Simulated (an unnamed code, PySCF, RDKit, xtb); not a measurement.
# Which structure has the formula CH9GeSSi+?

Only the formula CH9GeSSi+ is given (charge +1). Aim: find the structure of lowest free energy at 200 K, then its properties.

Plan: many cheap relaxations first (GFN2-xTB), then density-functional screening, relaxation at B3LYP/6-31G*, vibrations and a final energy. The numbers are computed, not measured.

7 further runs of the same task are left out: 7 set aside as unsound or not needed.

## Step 1: Candidates

A program enumerates the bonding patterns with one Lewis structure each (two rings at most, one unusual centre or charged pair), with their diastereomers. O–O, O–halogen and N–halogen bonds and N–N–N chains are not drawn. That gives 19 candidates.

c018 [SH2+][SiH2][CH2][GeH3]; c023 [CH3][GeH2][SiH2][SH2+]; c026 C[Si@H]([SH2+])[GeH3]; c076 C[SiH2][GeH2][SH2+]; c148 [SiH3][CH2][GeH2][SH2+]; c186 [SiH3][SH+][CH2][GeH3]; c228 C[S@H]([SiH3])[GeH2+]; c235 [CH2+][S@H]([SiH3])[GeH3]; c240 [CH3][GeH2][SH+][SiH3]; c262 C[S@+]([SiH3])[GeH3]; c364 [SiH3][C@H]([SH2+])[GeH3]; c487 [SiH3]C[SH+][GeH3]; c527 C[S@H]([SiH2+])[GeH3]; c535 [SiH3][GeH2][CH2][SH2+]; c620 C[SH+][SiH2][GeH3]; c658 C[SH+][GeH2][SiH3]; c671 C[SiH2][SH+][GeH3]; c777 [CH3][Ge@H]([SiH3])[SH2+]; c868 [SH2+]C[SiH2][GeH3].

Candidates are built by distance geometry, with a force field where one applies, in up to four conformers (letters a to d). 2 starts with atoms placed at random are added, to find patterns that the rules miss.

## Step 2: Search with GFN2-xTB

All 42 starts are relaxed the same way. One of them, c620b (enumerated, embedded by distance geometry and UFF), in full:

start.xyz reads:

```xyz
13
c620b
C     -1.384761    -1.246246    -2.767627
Ge    -1.679942     1.947359    -0.361130
S     -0.650373    -1.445126    -1.153437
Si    -1.680303    -0.290372     0.263869
H     -2.488004    -1.546226    -2.750057
H     -0.881793    -1.833112    -3.531695
H     -1.369838    -0.130702    -3.064920
H     -0.702506    -2.750291    -0.807222
H     -1.057604    -0.454854     1.578022
H     -3.091061    -0.740945     0.311608
H     -0.159031     2.424699    -0.434172
H     -2.356789     2.109865    -1.742935
H     -2.416776     2.803005     0.721598
```

Command:

```sh
$ xtb start.xyz --gfn 2 --opt --chrg 1
```

What it wrote, shortened:

```text
* xtb version 6.7.1
[...]
          :  # basis functions                  43          :
[...]
          :  # electrons                        26          :
[...]
          :  Hamiltonian                  GFN2-xTB          :
[...]
          :  net charge                          1          :
          :  unpaired electrons                  0          :
[...]
   *** convergence criteria satisfied after 15 iterations ***
[...]
   *** GEOMETRY OPTIMIZATION CONVERGED AFTER 15 ITERATIONS ***
[...]
   *** convergence criteria satisfied after 3 iterations ***
[...]
         ::                     SUMMARY                     ::
         :::::::::::::::::::::::::::::::::::::::::::::::::::::
         :: total energy             -13.205958680794 Eh    ::
         :: gradient norm              0.000709685555 Eh/a0 ::
         :: HOMO-LUMO gap              4.252799781525 eV    ::
         ::.................................................::
         :: SCC energy               -13.319929241992 Eh    ::
         :: -> isotropic ES            0.098358752053 Eh    ::
         :: -> anisotropic ES         -0.004406406747 Eh    ::
         :: -> anisotropic XC         -0.002323735823 Eh    ::
         :: -> dispersion             -0.007656266019 Eh    ::
         :: repulsion energy           0.113970561198 Eh    ::
         :: add. restraining           0.000000000000 Eh    ::
         :: total charge               1.000000000000 e     ::
         :::::::::::::::::::::::::::::::::::::::::::::::::::::
[...]
        13        2.0000           -0.5733876             -15.6027 (HOMO)
        14                         -0.4171001             -11.3499 (LUMO)
[...]
          | TOTAL ENERGY              -13.205958680794 Eh   |
          | GRADIENT NORM               0.000709685555 Eh/α |
          | HOMO-LUMO GAP               4.252799781525 eV   |
           -------------------------------------------------
[...]
```

## Step 3: Distinct minima at GFN2-xTB

42 of the 42 relaxations converged; 1 ended on a minimum already found. 41 distinct structures remain, the lowest 22 here:

```
label  start               SMILES after     spin  energy (kcal/mol)        note
c240b  drawn     [CH3][GeH2][SH+][SiH3]  singlet                0.0            
c240a  drawn     [CH3][GeH2][SH+][SiH3]  singlet                0.9            
c262a  drawn       C[S@+]([SiH3])[GeH3]  singlet                2.8            
c671a  drawn         C[SiH2][SH+][GeH3]  singlet                3.4            
c671b  drawn         C[SiH2][SH+][GeH3]  singlet                3.6            
c658c  drawn         C[SH+][GeH2][SiH3]  singlet               13.2            
c658b  drawn         C[SH+][GeH2][SiH3]  singlet               13.7            
c777a  drawn  [CH3][Ge@H]([SiH3])[SH2+]  singlet               14.2            
c658a  drawn         C[SH+][GeH2][SiH3]  singlet               14.5            
c076d  drawn        C[SiH2][GeH2][SH2+]  singlet               17.2            
c076b  drawn        C[SiH2][GeH2][SH2+]  singlet               17.4            
c076c  drawn        C[SiH2][GeH2][SH2+]  singlet               18.2            
c076a  drawn        C[SiH2][GeH2][SH2+]  singlet               18.8            
c620b  drawn         C[SH+][SiH2][GeH3]  singlet               22.3            
c620c  drawn         C[SH+][SiH2][GeH3]  singlet               22.3            
c620a  drawn         C[SH+][SiH2][GeH3]  singlet               22.8            
c023c  drawn    [CH3][GeH2][SiH2][SH2+]  singlet               24.8            
c023b  drawn    [CH3][GeH2][SiH2][SH2+]  singlet               25.0            
c026a  drawn      C[Si@H]([SH2+])[GeH3]  singlet               25.8            
c023a  drawn    [CH3][GeH2][SiH2][SH2+]  singlet               26.1            
c228a  drawn   [CH3][SH][SiH3].[GeH2] ‡  singlet               28.3  fell apart
c186a  drawn     [SiH3][SH+][CH2][GeH3]  singlet               28.7
```

‡ marks the bonded skeleton alone, with all bonds drawn single: no Lewis structure was assigned that passes a check against the bond lengths.

## Step 4: Second filter: single points

A choice of the minima (the low ones first, few conformers of a pattern, up to a cap) and the lowest that fell apart get a single point at r2SCAN-D4/def2-SVP on the tight-binding geometry, and one at HF/STO-3G for comparison. The lowest singlets are also tried as triplets at the same geometry (label ending in t). Within 30 kcal/mol but not screened, among others: c658a, c076c, c076a, c620a, c023a, c487a. The first, c240b:

input.yaml reads:

```yaml
crystal:
  periodic: [false, false, false]
  atoms:
    - symbol: C
      position_ang: [1.560481, 3.024382, -0.018012]
    - symbol: Ge
      position_ang: [-0.193010, 2.334539, 0.517546]
    - symbol: S
      position_ang: [0.122912, 0.023569, 0.843354]
    - symbol: Si
      position_ang: [-1.920380, -0.980398, 1.173838]
    - symbol: H
      position_ang: [1.860692, 2.624885, -0.986346]
    - symbol: H
      position_ang: [2.311183, 2.760026, 0.726716]
    - symbol: H
      position_ang: [1.513199, 4.110014, -0.092447]
    - symbol: H
      position_ang: [-1.310390, 2.349711, -0.498514]
    - symbol: H
      position_ang: [-0.710309, 2.704682, 1.878960]
    - symbol: H
      position_ang: [0.305102, -0.290482, -0.436468]
    - symbol: H
      position_ang: [-2.653918, -0.526590, -0.003987]
    - symbol: H
      position_ang: [-2.287688, -0.359710, 2.438058]
    - symbol: H
      position_ang: [-1.477972, -2.366385, 1.181979]
basis:
  gaussian:
    orbitals: def2-SVP
total_charge: 1
hamiltonian:
  xc: {name: r2SCAN}
  dispersion: d4
scf:
  lower_state_search: "off"
output:
  orbitals: {seedname: orbitals}
```

Command:

```sh
$ dft run input.yaml --threads 2 --pin off --max-ram 4350MiB --events-out events.jsonl --progress --plain --runs-dir runs
```

What it wrote, shortened:

```text
Warning: RAYON_NUM_THREADS=2 ignored (pool sized by the plan → 2); use --threads N
Functional definition: r2SCAN
  name "r2SCAN"
[...]
1432 factors; their error is unknown
[...]
mean field -76392.50402728 eV, -2807.3727423036 hartree, gradient 6.1e-6 eV, S^2 0.000000; 0 other end points of the search recorded, 0 dependent functions left out
reference -76392.50403923 eV, -2807.3727427426 hartree; 38, 38 occupied and 89, 89 virtual orbitals, 1432 factors
Total energy: -76392.56981100 eV, -2807.3751598106 hartree
Checks for a lower state left out: stability, starts, cluster_reference, orbital_swaps, neighbouring_geometries, increment
```

It took 2.4 s on 2 threads of Intel Xeon Platinum 8259CL at 2.50GHz (Skylake/Cascade Lake), shared host; peak memory 0.19 GiB.

Relative energies in kcal/mol, each column from its lowest structure that stays in one piece:

```
 label                     SMILES     spin  GFN2-xTB  HF/STO-3G  r2SCAN-D4/def2-SVP
 c671b         C[SiH2][SH+][GeH3]  singlet       3.6        0.0                 0.0
 c671a         C[SiH2][SH+][GeH3]  singlet       3.4        0.7                 1.0
 c240b     [CH3][GeH2][SH+][SiH3]  singlet       0.0        3.1                 2.9
 c240a     [CH3][GeH2][SH+][SiH3]  singlet       0.9        3.2                 3.6
 c262a       C[S@+]([SiH3])[GeH3]  singlet       2.8        3.7                10.0
 c076d        C[SiH2][GeH2][SH2+]  singlet      17.2       25.9                12.5
 c076b        C[SiH2][GeH2][SH2+]  singlet      17.4       26.9                13.0
 c777a  [CH3][Ge@H]([SiH3])[SH2+]  singlet      14.2       25.0                13.2
 c026a      C[Si@H]([SH2+])[GeH3]  singlet      25.8       17.5                13.4
 c023c    [CH3][GeH2][SiH2][SH2+]  singlet      24.8       21.8                18.4
 c658c         C[SH+][GeH2][SiH3]  singlet      13.2       23.4                18.4
 c658b         C[SH+][GeH2][SiH3]  singlet      13.7       23.3                18.9
 c023b    [CH3][GeH2][SiH2][SH2+]  singlet      25.0       22.8                19.0
 c620c         C[SH+][SiH2][GeH3]  singlet      22.3       16.8                20.5
 c620b         C[SH+][SiH2][GeH3]  singlet      22.3       17.5                21.1
 c186a     [SiH3][SH+][CH2][GeH3]  singlet      28.7       28.5                31.8
 c228a   [CH3][SH][SiH3].[GeH2] ‡  singlet      28.3      120.0                66.7
c240bt     [CH3][GeH2][SH+][SiH3]  triplet         –          –               145.0
c671bt         C[SiH2][SH+][GeH3]  triplet         –          –               145.1
```

‡ marks the bonded skeleton alone, with all bonds drawn single: no Lewis structure was assigned that passes a check against the bond lengths.

## Step 5: Refinement at B3LYP/6-31G*

6 candidates are relaxed at B3LYP/6-31G* (chosen among the lowest in one piece). The first, c671b:

input.yaml reads:

```yaml
crystal:
  periodic: [false, false, false]
  atoms:
    - {symbol: C, position_ang: [1.200242, 3.193882, -0.150100]}
    - {symbol: Ge, position_ang: [-1.469899, -1.124704, 1.305849]}
    - {symbol: S, position_ang: [0.354095, 0.203763, 0.870103]}
    - {symbol: Si, position_ang: [-0.391136, 2.410444, 0.470335]}
    - {symbol: H, position_ang: [1.073248, 4.262556, -0.310581]}
    - {symbol: H, position_ang: [1.529272, 2.763031, -1.097442]}
    - {symbol: H, position_ang: [2.012933, 3.066460, 0.567071]}
    - {symbol: H, position_ang: [-1.455653, 2.123123, -0.490688]}
    - {symbol: H, position_ang: [-0.860527, 2.702793, 1.818238]}
    - {symbol: H, position_ang: [0.514501, -0.195961, -0.391465]}
    - {symbol: H, position_ang: [-2.475965, -0.781371, 0.249735]}
    - {symbol: H, position_ang: [-1.874991, -0.702747, 2.677051]}
    - {symbol: H, position_ang: [-0.920176, -2.507942, 1.206031]}
basis:
  gaussian:
    orbitals: 6-31G_st_-spherical.json
total_charge: 1
hamiltonian:
  xc: {name: B3LYP}
scf:
  lower_state_search: "off"
relax:
  f_tol: 0.003
```

The basis set 6-31G* is read from a file made from the Basis Set Exchange's data (not shown).

Command:

```sh
$ dft run input.yaml --threads 2 --pin off --max-ram 4350MiB --events-out events.jsonl --progress --plain --runs-dir runs
```

What it wrote, shortened:

```text
Warning: RAYON_NUM_THREADS=2 ignored (pool sized by the plan → 2); use --threads N
[...]
Functional definition: B3LYP
  name "B3LYP"
[...]
1155 factors; integrals over basis functions are off by at most 7.3e-4 eV
[...]
mean field -76402.19707213 eV, -2807.7289551316 hartree, gradient 4.0e-6 eV, S^2 0.000000; 0 other end points of the search recorded, 0 dependent functions left out
[...]
Atom 9 at     0.603823    -0.285904    -0.419688 Å, force     0.000131    -0.000094     0.000196 eV/Å
Atom 10 at    -2.569489    -0.698437     0.274460 Å, force     0.001362     0.000214     0.000699 eV/Å
Atom 11 at    -1.837171    -0.655809     2.762796 Å, force     0.000481     0.000026    -0.000939 eV/Å
Atom 12 at    -1.007424    -2.557308     1.197790 Å, force     0.000001     0.001056    -0.000074 eV/Å
Dipole moment:     0.083591     0.226607    -0.291081 e Å
Checks for a lower state left out: stability, starts, cluster_reference, orbital_swaps, neighbouring_geometries, increment
```

Wall time 82 s (2 threads of Intel Xeon Platinum 8259CL at 2.50GHz (Skylake/Cascade Lake), shared host); peak memory 0.24 GiB.

Energy change by step (eV): 0.0000, -0.0926, -0.1279, -0.1403, -0.1423, -0.1434, -0.1437, -0.1437, -0.1438, -0.1438, -0.1438, -0.1438, -0.1438, -0.1438, -0.1438, -0.1438, -0.1438, -0.1438, -0.1439, -0.1439, -0.1439, -0.1439.

After the run. Bond lengths: Ge2–S3 2.380 Å, C1–Si4 1.862 Å, S3–Si4 2.298 Å, C1–H5 1.098 Å, C1–H6 1.095 Å, C1–H7 1.095 Å, Si4–H8 1.478 Å, Si4–H9 1.476 Å, S3–H10 1.352 Å, Ge2–H11 1.533 Å, Ge2–H12 1.531 Å, Ge2–H13 1.531 Å. Some angles: Ge2–S3–Si4 106.7°, C1–Si4–S3 106.6°, Ge2–S3–H10 98.5°, Si4–S3–H10 99.8°, S3–Ge2–H11 104.5°, S3–Ge2–H12 100.2°, S3–Ge2–H13 100.8°, C1–Si4–H8 116.3°, C1–Si4–H9 116.6°, S3–Si4–H8 103.6°.

## Step 6: After refinement

```
label     spin  r2SCAN-D4/def2-SVP (kcal/mol)  B3LYP/6-31G*, relaxed (kcal/mol)     time
c671b  singlet                            0.0                               0.0     82 s
c671a  singlet                            1.0                               0.9  1.8 min
c240b  singlet                            2.9                               2.4     90 s
c240a  singlet                            3.6                               3.2  1.9 min
c262a  singlet                           10.0                               7.6     32 s
c076d  singlet                           12.5                              11.3  1.7 min
```

c671b: Bond lengths: Ge2–S3 2.380 Å, C1–Si4 1.862 Å, S3–Si4 2.298 Å, C1–H5 1.098 Å, C1–H6 1.095 Å, C1–H7 1.095 Å, Si4–H8 1.478 Å, Si4–H9 1.476 Å, S3–H10 1.352 Å, Ge2–H11 1.533 Å, Ge2–H12 1.531 Å, Ge2–H13 1.531 Å. Some angles: Ge2–S3–Si4 106.7°, C1–Si4–S3 106.6°, Ge2–S3–H10 98.5°, Si4–S3–H10 99.8°, S3–Ge2–H11 104.5°, S3–Ge2–H12 100.2°, S3–Ge2–H13 100.8°, C1–Si4–H8 116.3°, C1–Si4–H9 116.6°, S3–Si4–H8 103.6°.

c671a: Bond lengths: Ge2–S3 2.377 Å, C1–Si4 1.864 Å, S3–Si4 2.299 Å, C1–H5 1.094 Å, C1–H6 1.098 Å, C1–H7 1.095 Å, Si4–H8 1.476 Å, Si4–H9 1.475 Å, S3–H10 1.352 Å, Ge2–H11 1.533 Å, Ge2–H12 1.531 Å, Ge2–H13 1.531 Å. Some angles: Ge2–S3–Si4 109.4°, C1–Si4–S3 111.2°, Ge2–S3–H10 99.1°, Si4–S3–H10 100.4°, S3–Ge2–H11 105.1°, S3–Ge2–H12 100.2°, S3–Ge2–H13 100.7°, C1–Si4–H8 116.1°, C1–Si4–H9 115.6°, S3–Si4–H8 98.4°.

c240b: Bond lengths: C1–Ge2 1.947 Å, Ge2–S3 2.417 Å, S3–Si4 2.269 Å, C1–H5 1.092 Å, C1–H6 1.092 Å, C1–H7 1.095 Å, Ge2–H8 1.538 Å, Ge2–H9 1.537 Å, S3–H10 1.352 Å, Si4–H11 1.475 Å, Si4–H12 1.473 Å, Si4–H13 1.473 Å. Some angles: C1–Ge2–S3 104.3°, Ge2–S3–Si4 106.8°, C1–Ge2–H8 117.8°, C1–Ge2–H9 117.5°, S3–Ge2–H8 101.6°, S3–Ge2–H9 97.7°, Ge2–C1–H5 110.8°, Ge2–C1–H6 110.3°, Ge2–C1–H7 107.4°, Ge2–S3–H10 99.3°.

c240a: Bond lengths: C1–Ge2 1.949 Å, Ge2–S3 2.419 Å, S3–Si4 2.266 Å, C1–H5 1.092 Å, C1–H6 1.096 Å, C1–H7 1.092 Å, Ge2–H8 1.537 Å, Ge2–H9 1.535 Å, S3–H10 1.352 Å, Si4–H11 1.476 Å, Si4–H12 1.473 Å, Si4–H13 1.473 Å. Some angles: C1–Ge2–S3 108.4°, Ge2–S3–Si4 108.2°, C1–Ge2–H8 117.3°, C1–Ge2–H9 117.2°, S3–Ge2–H8 97.7°, S3–Ge2–H9 97.9°, Ge2–C1–H5 111.3°, Ge2–C1–H6 107.0°, Ge2–C1–H7 110.8°, Ge2–S3–H10 99.8°.

(Continued in part 2 of 3.)
